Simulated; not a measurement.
**Hg3Pd: a listed cell, distorted in several ways**

Method: DFT PBE, scalar-relativistic, plane waves, PAW.

### Step 1. The starting structure

Symmetry: Pm-3m, No. 221, cubic system. Conventional cell: a = 4.365 Å, b = 4.365 Å, c = 4.365 Å, α = 90.00°, β = 90.00°, γ = 90.00°. Around Hg (site symmetry 4/mmm) lie 8 Hg at 3.09 Å and 4 Pd at 3.09 Å. Around Pd (site symmetry m-3m) lie 12 Hg at 3.09 Å.

Structure file:

```xyz
4
Lattice="4.3650 0.0000 0.0000 0.0000 4.3650 0.0000 0.0000 0.0000 4.3650" Properties=species:S:1:pos:R:3 pbc="T T T"
Hg    2.1825    0.0000    2.1825
Hg    0.0000    2.1825    2.1825
Hg    2.1825    2.1825    0.0000
Pd    0.0000    0.0000    0.0000
```

The structure comes from the Materials Project (structure only).

### Step 2. Strain and moves within a subgroup

The change: strain xx, yy, zz, yz, xz, xy = -0.1, -0.1, -0.1, -1.0, -1.0, -1.0 %.

input.yaml reads:

```yaml
crystal:
  lattice:
    - [4.362592927, -0.0436495, -0.0436495]
    - [-0.0436495, 4.362592927, -0.0436495]
    - [-0.0436495, -0.0436495, 4.362592927]
  atoms:
    - { symbol: Hg, position: [0.5, 0.0, 0.5] }
    - { symbol: Hg, position: [0.0, 0.5, 0.5] }
    - { symbol: Hg, position: [0.5, 0.5, 0.0] }
    - { symbol: Pd, position: [0.0, 0.0, 0.0] }
basis:
  ecutwfc: 420
kpoints:
  mp_grid: { grid: [9, 9, 9] }
hamiltonian:
  xc: pbe
scf:
  occupations: { method: gaussian, width: 0.1 }
output:
  forces: true
  stress: true
  eigenvalues: true
  write_density: true
  write_potential: true
  elf: true
  volumetric_format: npy
```

Command:

```sh
> dft run input.yaml --threads 1 --pin off --max-ram 1331MiB --backend cpu --events-out ev --progress --plain --runs-dir out
```

What time and memory should one allow on 1 thread of an Arm CPU, shared host?

About 23 s, with a peak of 0.47 GiB.
